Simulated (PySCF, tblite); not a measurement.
# C₇H₁₄O: Lewis adducts, NMR shifts

What do calculations give for the Lewis adducts, NMR shifts of C₇H₁₄O (`CC(C)[C@@H](C)CC=O`)?

Computed with tblite 0.8.0 and PySCF 2.14.0 and routines of our own; the level stands in each step. Atoms count from 0.

## Step 1: The starting structure

22 atoms, charge 0, multiplicity 1; geometry from: start built from the parent or by distance geometry.

## Step 2: Geometry optimisation with GFN2-xTB

What the job is given:

```
{"job": {"kind": "relax", "xc": "GFN2-xTB", "basis": "xTB"}, "charge": 0, "multiplicity": 1}
C     -1.763600    -0.566800    -1.160900
C     -0.717200    -0.561000    -0.083600
C     -1.320500    -0.178400     1.279400
C      0.528600     0.301000    -0.482300
C      0.212300     1.775900    -0.601100
C      1.703900     0.120100     0.499500
C      2.236300    -1.286400     0.508500
O      2.390600    -1.939800     1.551000
H     -2.250600     0.411500    -1.251600
H     -2.574200    -1.292800    -0.922100
H     -1.357700    -0.833900    -2.133200
H     -0.384100    -1.618700     0.035800
H     -2.182600    -0.837400     1.535200
H     -0.612700    -0.243800     2.089100
H     -1.741200     0.866100     1.251500
H      0.856700    -0.070200    -1.425600
H      1.099600     2.328900    -0.965200
H     -0.584600     1.941100    -1.344900
H     -0.086300     2.234600     0.347900
H      2.560300     0.759400     0.200100
H      1.443400     0.430800     1.533200
H      2.522600    -1.701400    -0.462300
```

The run is started by

```sh
> OMP_NUM_THREADS=1 python redox_run.py task.json out
```

One launch serves the whole session: the jobs run in the order shown.

The program printed:

```text
step      E/eV     max force
  0    -712.17421    3.034
  1    -712.27483    3.835
  2    -712.35212    0.687
  3    -712.36205    0.218
  4    -712.36792    0.228
  5    -712.37407    0.349
  6    -712.37881    0.237
  7    -712.38160    0.097
  8    -712.38314    0.084
  9    -712.38407    0.111
 10    -712.38472    0.081
 11    -712.38532    0.066
 12    -712.38594    0.071
 13    -712.38654    0.068
 14    -712.38709    0.060
 15    -712.38759    0.054
 16    -712.38812    0.072
 17    -712.38863    0.068
 18    -712.38899    0.036
 19    -712.38921    0.037
 20    -712.38940    0.037
 21    -712.38965    0.044
 22    -712.39003    0.047
 23    -712.39049    0.048
 24    -712.39093    0.042
 25    -712.39133    0.043
 26    -712.39174    0.048
 27    -712.39212    0.046
 28    -712.39241    0.038
 29    -712.39262    0.033
 30    -712.39282    0.037
 31    -712.39303    0.040
 32    -712.39321    0.037
 33    -712.39335    0.028
 34    -712.39347    0.028
 35    -712.39361    0.032
 36    -712.39376    0.034
 37    -712.39389    0.034
 38    -712.39402    0.027
 39    -712.39416    0.026
 40    -712.39432    0.029
 41    -712.39447    0.028
 42    -712.39459    0.031
 43    -712.39471    0.030
 44    -712.39486    0.029
 45    -712.39503    0.026
 46    -712.39516    0.021
 47    -712.39526    0.022
 48    -712.39533    0.022
 49    -712.39539    0.016
 50    -712.39543    0.013
 51    -712.39546    0.015
 52    -712.39550    0.017
 53    -712.39556    0.021
 54    -712.39562    0.016
 55    -712.39566    0.015
 56    -712.39570    0.015
 57    -712.39574    0.017
 58    -712.39579    0.019
 59    -712.39583    0.013
 60    -712.39586    0.012
 61    -712.39588    0.009
```

Step by step: (not every step is listed)

| step | energy from step 0 (eV) | largest force (eV/Å) |
| --- | --- | --- |
| 0 | 0.0000 | 3.0345 |
| 1 | -0.1006 | 3.8350 |
| 2 | -0.1779 | 0.6866 |
| 3 | -0.1878 | 0.2177 |
| 4 | -0.1937 | 0.2279 |
| 5 | -0.1999 | 0.3493 |
| 6 | -0.2046 | 0.2371 |
| 7 | -0.2074 | 0.0974 |
| 8 | -0.2089 | 0.0842 |
| 12 | -0.2117 | 0.0707 |
| 16 | -0.2139 | 0.0720 |
| 20 | -0.2152 | 0.0372 |
| 24 | -0.2167 | 0.0424 |
| 28 | -0.2182 | 0.0375 |
| 32 | -0.2190 | 0.0367 |
| 36 | -0.2196 | 0.0345 |
| 40 | -0.2201 | 0.0291 |
| 44 | -0.2206 | 0.0286 |
| 48 | -0.2211 | 0.0218 |
| 52 | -0.2213 | 0.0170 |
| 56 | -0.2215 | 0.0148 |
| 57 | -0.2215 | 0.0169 |
| 58 | -0.2216 | 0.0190 |
| 59 | -0.2216 | 0.0125 |
| 60 | -0.2216 | 0.0123 |
| 61 | -0.2217 | 0.0091 |

Close pairs (by a distance rule), those that changed most:

| bond | before (Å) | after (Å) | change (Å) |
| --- | --- | --- | --- |
| C6–O7 | 1.240 | 1.199 | -0.041 |
| C2–H14 | 1.126 | 1.087 | -0.039 |
| C3–H15 | 1.065 | 1.097 | +0.032 |
| C2–H12 | 1.115 | 1.088 | -0.027 |
| C0–C1 | 1.502 | 1.529 | +0.027 |
| C0–H9 | 1.114 | 1.088 | -0.027 |
| C1–C3 | 1.567 | 1.544 | -0.023 |
| C5–H20 | 1.110 | 1.090 | -0.020 |

The end geometry stands in the next job.

## Step 3: Vibrational analysis with GFN2-xTB

What the job is given:

```
{"job": {"kind": "ir", "xc": "GFN2-xTB", "basis": "xTB"}, "charge": 0, "multiplicity": 1}
C     -1.734068    -0.596226    -1.167502
C     -0.674960    -0.562425    -0.065535
C     -1.318805    -0.149996     1.255903
C      0.526235     0.318876    -0.470694
C      0.196362     1.806333    -0.568745
C      1.705723     0.119187     0.492393
C      2.151012    -1.309357     0.554509
O      2.387604    -1.926751     1.554554
H     -2.238001     0.363202    -1.252332
H     -2.484645    -1.349738    -0.940539
H     -1.287968    -0.839774    -2.129305
H     -0.287268    -1.582193     0.055620
H     -2.134511    -0.830170     1.490888
H     -0.604285    -0.192321     2.073328
H     -1.726888     0.855418     1.192926
H      0.848524    -0.022567    -1.462241
H      1.054230     2.351338    -0.956879
H     -0.640470     1.975233    -1.239945
H     -0.049636     2.215267     0.407334
H      2.559204     0.698070     0.125743
H      1.463891     0.474387     1.494467
H      2.267899    -1.777023    -0.445647
```

The program printed:

```text
mode    cm-1     km/mol
  1      22.3      1.13
  2      69.3      4.16
  3     111.8      3.96
  4     189.2      0.37
  5     198.7      3.65
  6     221.2      0.26
  7     257.2      0.85
  8     280.4      0.32
  9     291.1      0.47
 10     375.7      0.19
 11     392.4      2.53
 12     437.5      2.05
 13     534.1     13.78
 14     551.7      4.39
 15     750.9      1.81
 16     830.3      0.79
 17     927.9      3.48
 18     948.4      0.92
 19     967.3      1.62
 20     969.2      7.35
 21     987.6      0.67
 22    1024.2      8.36
 23    1055.7     16.13
 24    1072.6     24.41
 25    1127.4     29.79
 26    1145.6     18.33
 27    1162.4      2.86
 28    1178.4      3.53
 29    1215.1      3.95
 30    1257.1      1.06
 31    1308.7      6.34
 32    1317.3      6.23
 33    1349.1      1.94
 34    1358.1      5.99
 35    1386.7     22.05
 36    1407.9      3.38
 37    1412.6      6.12
 38    1423.1      3.72
 39    1447.0      7.20
 40    1490.1      1.25
 41    1498.7      3.08
 42    1500.5      2.26
 43    1507.9      4.44
 44    1515.5      1.03
 45    1517.8      1.70
 46    1791.3    319.66
 47    2735.6    125.92
 48    2908.3     41.40
 49    2914.1     64.22
 50    2946.7     17.19
 51    3007.6     17.05
 52    3029.4     21.28
 53    3031.1     46.22
 54    3033.2     16.78
 55    3035.6     59.27
 56    3041.7      5.68
 57    3046.4     51.17
 58    3049.5      9.26
 59    3051.2     59.18
 60    3057.2     45.47
ZPE 512.437  H(298)-E 541.840  G(298)-E 421.455 kJ/mol  S 403.77 J/(mol K)
```

The strongest bands and the atoms that carry them (share of the mass-weighted mode):

| cm⁻¹ | km/mol | atoms |
| --- | --- | --- |
| 1791 | 319.7 | C6 60 %, O7 38 % |
| 2736 | 125.9 | H21 94 % |
| 2914 | 64.2 | H15 73 %, H11 19 % |
| 3031 | 46.2 | H16 82 % |
| 3036 | 59.3 | H8 31 %, H12 27 %, H9 27 % |
| 3046 | 51.2 | H14 32 %, H8 28 %, H9 16 % |
| 3051 | 59.2 | H18 40 %, H13 33 %, H14 13 % |
| 3057 | 45.5 | H17 82 % |

## Step 4: Geometry optimisation at PBE0-D3(BJ)/ma-def2-SVP

The job, as its differences from that of step 3:

```diff
@@ -1,2 +1,2 @@
-{"job": {"kind": "ir", "xc": "GFN2-xTB", "basis": "xTB"}, "charge": 0, "multiplicity": 1}
+{"job": {"xc": "PBE0", "basis": "ma-def2-SVP", "d3": "d3bj", "grid": 1, "kind": "geom"}, "charge": 0, "multiplicity": 1}
 C     -1.734068    -0.596226    -1.167502
```

The program printed:

```text
step   0  E = -349.74872629  max force = 0.012862
step   1  E = -349.75081269  max force = 0.002311
step   2  E = -349.75084799  max force = 0.000268
step   3  E = -349.75085247  max force = 0.000341
optimisation converged
```

Run time: 2.2 min. Hardware: 1 thread of Arm Neoverse V1, shared host; peak memory 0.97 GiB.

Along the way:

| step | energy from step 0 (eV) | largest force component (eV/Å) |
| --- | --- | --- |
| 0 | 0.0000 | 0.6614 |
| 1 | -0.0568 | 0.1188 |
| 2 | -0.0577 | 0.0138 |
| 3 | -0.0579 | 0.0175 |

Distances of close pairs at the start and the end, largest changes first:

| bond | before (Å) | after (Å) | change (Å) |
| --- | --- | --- | --- |
| C2–H14 | 1.087 | 1.102 | +0.015 |
| C4–H18 | 1.086 | 1.101 | +0.015 |
| C0–H8 | 1.087 | 1.101 | +0.014 |
| C0–H10 | 1.088 | 1.102 | +0.014 |
| C4–H17 | 1.086 | 1.100 | +0.014 |
| C2–H13 | 1.087 | 1.100 | +0.014 |
| C0–H9 | 1.088 | 1.101 | +0.013 |
| C6–H21 | 1.110 | 1.123 | +0.013 |

The next job starts from the end point, and lists it.

| at the end point | value |
| --- | --- |
| point group (found at 0.08 Å tolerance) | C1 |
| rotational constants (GHz, main isotopes) | 2.713, 1.292, 1.099 |
| dipole moment (D) | 3.06 |

## Step 5: Single point (C₇H₁₄O): wB97X-D3(BJ)/ma-def2-SVP

Geometry: PBE0-D3(BJ)/ma-def2-SVP.

What the job is given:

```
{"job": {"kind": "sp", "xc": "wB97X", "basis": "ma-def2-SVP", "d3": "d3bj", "grid": 2}, "charge": 0, "multiplicity": 1}
C     -1.776503    -0.564960    -1.131236
C     -0.694171    -0.550296    -0.056157
C     -1.279478    -0.177537     1.302963
C      0.514633     0.317336    -0.471324
C      0.198124     1.803482    -0.602687
C      1.712756     0.111782     0.463964
C      2.172102    -1.314829     0.515929
O      2.381668    -1.942807     1.521219
H     -2.272463     0.413952    -1.226027
H     -2.557744    -1.301981    -0.889860
H     -1.361800    -0.828626    -2.117228
H     -0.316006    -1.586824     0.027079
H     -2.089735    -0.871416     1.574156
H     -0.531378    -0.222384     2.108213
H     -1.709828     0.836457     1.293832
H      0.821726    -0.045329    -1.470844
H      1.068394     2.353698    -0.992167
H     -0.640225     1.984813    -1.290751
H     -0.062163     2.249581     0.369700
H      2.566595     0.701653     0.081280
H      1.509990     0.461928     1.487442
H      2.327446    -1.793722    -0.488284
```

The program printed:

```text
coarse grid: 17368 points
cycle   1  E = -350.1446581663  dE =  1.096e+00  |g| = 7.686e-01  |ddm| = 6.040e+00
cycle   2  E = -350.0479425849  dE =  9.672e-02  |g| = 1.123e+00  |ddm| = 3.641e+00
cycle   3  E = -350.2795788593  dE = -2.316e-01  |g| = 4.661e-02  |ddm| = 2.551e+00
cycle   4  E = -350.2802997008  dE = -7.208e-04  |g| = 2.601e-02  |ddm| = 2.082e-01
cycle   5  E = -350.2804842324  dE = -1.845e-04  |g| = 6.267e-03  |ddm| = 9.123e-02
cycle   6  E = -350.2805002388  dE = -1.601e-05  |g| = 1.956e-03  |ddm| = 3.254e-02
cycle   7  E = -350.2805020418  dE = -1.803e-06  |g| = 7.400e-04  |ddm| = 1.486e-02
final grid: 164872 points
cycle   8  E = -350.3324195421  dE = -2.956e-05  |g| = 5.799e-03  |ddm| = 7.036e-02
cycle   9  E = -350.3324162334  dE =  3.309e-06  |g| = 7.483e-03  |ddm| = 2.097e-02
cycle  10  E = -350.3324264010  dE = -1.017e-05  |g| = 4.720e-04  |ddm| = 1.163e-02
cycle  11  E = -350.3324264497  dE = -4.871e-08  |g| = 1.972e-04  |ddm| = 1.353e-03
cycle  12  E = -350.3324264603  dE = -1.061e-08  |g| = 2.038e-05  |ddm| = 6.673e-04
cycle  13  E = -350.3324264605  dE = -1.996e-10  |g| = 9.756e-06  |ddm| = 1.269e-04
converged SCF energy = -350.3324264605
```

Run time: 32 s. Hardware: 1 thread of Arm Neoverse V1, shared host; peak memory 1 GiB.

Orbitals, density, ELF and potential are computed afterwards from the orbital file.

Frontier orbitals at wB97X/ma-def2-SVP, with the share of their density that lies nearest to each atom:

| orbital | energy (eV) | lies on |
| --- | --- | --- |
| HOMO | -9.95 | O7 61 %; H21 14 %; C5 11 % |
| LUMO | 1.50 | C6 22 %; O7 18 %; H16, H19 about 8 % each |

ELF in a plane through or near 7 of the atoms.

Ten even steps from '0' (0.00) to '9' (1.00):
```
0000000000000000000000000000
0000000000000000000000000000
0000000000022100000000000000
0000000000899830010000000000
0000000002999952587100000000
0000000000899968999500000000
0000059971057438999100000000
0000199998126975650034200000
0000069997675462002899810000
0000002555397586323899710000
0000002586554773453565200000
0000245457400433352221000000
0002467775201675410144200000
0002684474100552000011000000
0001588863100000000000000000
0000245431000000000000000000
0000011100000000000000000000
0000000000000000000000000000
0000000000000000000000000000
0000000000000000000000000000
```
The map spans 10.9 Å across and 10.6 Å up, centred on the molecule. Atoms in the plane (x, y in Å): C1 (0.6, -0.6), C4 (0.1, 1.9), C5 (-1.8, 0.2), O7 (-2.9, -1.9), H16 (-0.6, 2.7), H17 (1.1, 2.2), H19 (-2.4, 1.1).

On the surface of density 0.002 e/bohr³ the electrostatic potential runs from -1.72 V near O7 to 1.01 V near H19.

## Step 6: Relaxing the molecule with GFN2-xTB

This step treats C7H15O−, `CC(C)[C@@H](C)CC[O-]`.

What the job is given:

```
{"job": {"kind": "relax", "xc": "GFN2-xTB", "basis": "xTB"}, "charge": -1, "multiplicity": 1}
C     -1.760300    -0.571100    -1.136500
C     -0.704900    -0.541600    -0.079200
C     -1.262000    -0.185100     1.306200
C      0.512100     0.332000    -0.491900
C      0.194900     1.799600    -0.591300
C      1.701800     0.110100     0.455200
C      2.172500    -1.309000     0.504900
O      2.393100    -1.933800     1.526200
H     -2.263500     0.407100    -1.227300
H     -2.567100    -1.304700    -0.884600
H     -1.368700    -0.832600    -2.124100
H     -0.324500    -1.593500     0.027000
H     -2.100900    -0.869100     1.590800
H     -0.524000    -0.224300     2.099300
H     -1.717300     0.853400     1.294300
H      0.815400    -0.043400    -1.449800
H      1.069600     2.359900    -0.989200
H     -0.643700     1.973400    -1.294200
H     -0.064300     2.255400     0.378100
H      2.575900     0.704500     0.090100
H      1.502400     0.474500     1.492600
H      2.324500    -1.788800    -0.489000
H      3.280400    -1.191300     0.558500
```

The program printed:

```text
step      E/eV     max force
  0    -727.46138   14.797
  1    -729.51887    5.412
  2    -730.11320    3.299
  3    -730.76287    1.270
  4    -730.81980    0.797
  5    -730.89228    0.500
  6    -730.90587    0.426
  7    -730.91875    0.255
  8    -730.92368    0.248
  9    -730.93387    0.247
 10    -730.94044    0.245
 11    -730.94670    0.169
 12    -730.95044    0.157
 13    -730.95300    0.141
 14    -730.95514    0.139
 15    -730.95780    0.156
 16    -730.96110    0.177
 17    -730.96477    0.189
 18    -730.96844    0.185
 19    -730.97240    0.160
 20    -730.97708    0.175
 21    -730.98225    0.174
 22    -730.98746    0.215
 23    -730.99307    0.241
 24    -730.99974    0.227
 25    -731.00750    0.249
 26    -731.01507    0.191
 27    -731.02130    0.200
 28    -731.02660    0.193
 29    -731.03238    0.189
 30    -731.03787    0.331
 31    -731.03920    0.439
 32    -731.04832    0.165
 33    -731.05246    0.150
 34    -731.05851    0.127
 35    -731.06095    0.118
 36    -731.06372    0.102
 37    -731.06548    0.104
 38    -731.06727    0.099
 39    -731.06894    0.092
 40    -731.07048    0.117
 41    -731.07205    0.127
 42    -731.07414    0.122
 43    -731.07691    0.111
 44    -731.07981    0.121
 45    -731.08203    0.101
 46    -731.08372    0.090
 47    -731.08544    0.099
 48    -731.08728    0.088
 49    -731.08897    0.096
 50    -731.09008    0.149
 51    -731.09166    0.102
 52    -731.09308    0.084
 53    -731.09458    0.082
 54    -731.09538    0.082
 55    -731.09648    0.078
 56    -731.09776    0.089
 57    -731.09927    0.081
 58    -731.10056    0.085
 59    -731.10167    0.078
 60    -731.10279    0.064
 61    -731.10405    0.068
 62    -731.10523    0.070
 63    -731.10628    0.072
 64    -731.10744    0.079
 65    -731.10899    0.082
 66    -731.11090    0.100
 67    -731.11280    0.096
 68    -731.11427    0.074
 69    -731.11513    0.121
 70    -731.11623    0.063
 71    -731.11720    0.051
 72    -731.11825    0.059
 73    -731.11902    0.068
 74    -731.12015    0.069
 75    -731.12114    0.056
 76    -731.12195    0.049
 77    -731.12256    0.050
 78    -731.12326    0.059
 79    -731.12411    0.063
 80    -731.12509    0.068
 81    -731.12592    0.057
 82    -731.12640    0.036
 83    -731.12663    0.032
 84    -731.12677    0.026
 85    -731.12690    0.029
 86    -731.12707    0.035
 87    -731.12731    0.044
 88    -731.12760    0.048
 89    -731.12788    0.042
 90    -731.12819    0.038
 91    -731.12851    0.038
 92    -731.12883    0.039
 93    -731.12916    0.039
 94    -731.12951    0.043
 95    -731.12986    0.041
 96    -731.13021    0.038
 97    -731.13055    0.043
 98    -731.13086    0.054
 99    -731.13115    0.041
100    -731.13146    0.041
101    -731.13183    0.040
102    -731.13229    0.064
103    -731.13278    0.070
104    -731.13316    0.043
105    -731.13339    0.030
106    -731.13353    0.026
107    -731.13366    0.030
108    -731.13377    0.020
109    -731.13387    0.021
110    -731.13397    0.023
111    -731.13406    0.028
112    -731.13416    0.023
113    -731.13425    0.018
114    -731.13432    0.020
115    -731.13439    0.025
116    -731.13447    0.027
117    -731.13457    0.021
118    -731.13465    0.024
119    -731.13472    0.024
120    -731.13476    0.017
121    -731.13478    0.008
```

Step by step: (not every step is listed)

| step | energy from step 0 (eV) | largest force (eV/Å) |
| --- | --- | --- |
| 0 | 0.0000 | 14.7975 |
| 1 | -2.0575 | 5.4116 |
| 2 | -2.6518 | 3.2994 |
| 3 | -3.3015 | 1.2705 |
| 4 | -3.3584 | 0.7965 |
| 5 | -3.4309 | 0.5005 |
| 6 | -3.4445 | 0.4265 |
| 7 | -3.4574 | 0.2549 |
| 8 | -3.4623 | 0.2485 |
| 18 | -3.5071 | 0.1854 |
| 28 | -3.5652 | 0.1931 |
| 38 | -3.6059 | 0.0992 |
| 48 | -3.6259 | 0.0877 |
| 58 | -3.6392 | 0.0851 |
| 68 | -3.6529 | 0.0738 |
| 78 | -3.6619 | 0.0592 |
| 88 | -3.6662 | 0.0478 |
| 98 | -3.6695 | 0.0536 |
| 108 | -3.6724 | 0.0201 |
| 116 | -3.6731 | 0.0269 |
| 117 | -3.6732 | 0.0215 |
| 118 | -3.6733 | 0.0239 |
| 119 | -3.6733 | 0.0243 |
| 120 | -3.6734 | 0.0169 |
| 121 | -3.6734 | 0.0083 |

Close pairs (by a distance rule), those that changed most:

| bond | before (Å) | after (Å) | change (Å) |
| --- | --- | --- | --- |
| C6–O7 | 1.217 | 1.306 | +0.089 |
| C5–C6 | 1.496 | 1.580 | +0.084 |
| C2–H14 | 1.134 | 1.093 | -0.041 |
| C6–H21 | 1.114 | 1.151 | +0.037 |
| C6–H22 | 1.115 | 1.149 | +0.034 |
| C0–C1 | 1.494 | 1.527 | +0.033 |
| C0–H9 | 1.119 | 1.090 | -0.029 |
| C2–H12 | 1.119 | 1.090 | -0.029 |

The end geometry stands in the next job.

## Step 7: Vibrational analysis with GFN2-xTB

What the job is given:

```
{"job": {"kind": "ir", "xc": "GFN2-xTB", "basis": "xTB"}, "charge": -1, "multiplicity": 1}
C     -1.652429    -0.787637    -1.042535
C     -0.633634    -0.519474     0.063075
C     -1.347550     0.038532     1.291124
C      0.523074     0.368157    -0.430001
C      0.183271     1.862766    -0.487513
C      1.768978     0.112713     0.415159
C      2.287192    -1.373438     0.277584
O      1.494737    -2.315376     0.715165
H     -2.139457     0.134057    -1.372063
H     -2.426532    -1.467630    -0.687487
H     -1.168159    -1.245854    -1.902258
H     -0.128863    -1.468534     0.346013
H     -2.048591    -0.700008     1.679551
H     -0.632494     0.264711     2.077466
H     -1.909062     0.945085     1.053485
H      0.759409     0.044501    -1.452823
H      0.998835     2.414825    -0.955497
H     -0.721774     2.038287    -1.069159
H      0.037743     2.265847     0.512715
H      2.572263     0.793074     0.103714
H      1.552149     0.303124     1.469003
H      2.560391    -1.471259    -0.836432
H      3.312010    -1.355018     0.797687
```

The program printed:

```text
mode    cm-1     km/mol
  1      86.4      9.69
  2      94.4      1.30
  3     169.3     51.10
  4     203.7      0.01
  5     210.0      0.05
  6     230.8      5.89
  7     254.0      0.31
  8     273.8      1.21
  9     292.4      3.02
 10     329.3     12.61
 11     381.2      0.79
 12     469.9      1.53
 13     494.7      3.06
 14     562.4     11.88
 15     778.0      6.89
 16     841.9     35.21
 17     889.8      9.05
 18     946.2      2.90
 19     956.4      6.62
 20     972.7      0.23
 21     979.8     13.70
 22     985.1      3.99
 23    1050.1      5.53
 24    1056.2     39.61
 25    1114.8     59.78
 26    1152.7    105.98
 27    1157.9      1.36
 28    1168.3    129.13
 29    1216.1     56.99
 30    1226.2    107.41
 31    1265.9     41.87
 32    1302.6      0.18
 33    1314.3      3.50
 34    1323.3      5.33
 35    1359.5      6.31
 36    1362.1     37.15
 37    1390.7     74.64
 38    1393.6     72.80
 39    1397.9     22.36
 40    1409.1      2.12
 41    1489.5      3.59
 42    1503.6      1.36
 43    1510.2      0.33
 44    1512.8      7.95
 45    1514.2     94.61
 46    1516.6      8.37
 47    1525.1      1.60
 48    1529.8      1.05
 49    2125.3    596.51
 50    2330.7    561.89
 51    2688.1    318.44
 52    2879.6    149.89
 53    2888.6     97.67
 54    2947.4     27.07
 55    2956.7     82.15
 56    2958.9    108.47
 57    2985.9    101.39
 58    2995.5     87.19
 59    2996.4      6.48
 60    3003.3    158.84
 61    3021.2     29.46
 62    3025.0     80.72
 63    3040.0     46.24
ZPE 532.386  H(298)-E 561.168  G(298)-E 443.174 kJ/mol  S 395.76 J/(mol K)
```

The strongest bands and the atoms that carry them (share of the mass-weighted mode):

| cm⁻¹ | km/mol | atoms |
| --- | --- | --- |
| 1168 | 129.1 | C6 18 %, C3 15 %, C5 12 % |
| 1226 | 107.4 | C6 22 %, C1 17 %, O7 15 % |
| 2125 | 596.5 | H21 50 %, H22 43 % |
| 2331 | 561.9 | H22 52 %, H21 45 % |
| 2688 | 318.4 | H11 91 % |
| 2880 | 149.9 | H19 83 % |
| 2959 | 108.5 | H14 77 % |
| 3003 | 158.8 | H12 50 %, H9 39 % |

(Continued in part 2 of 3.)
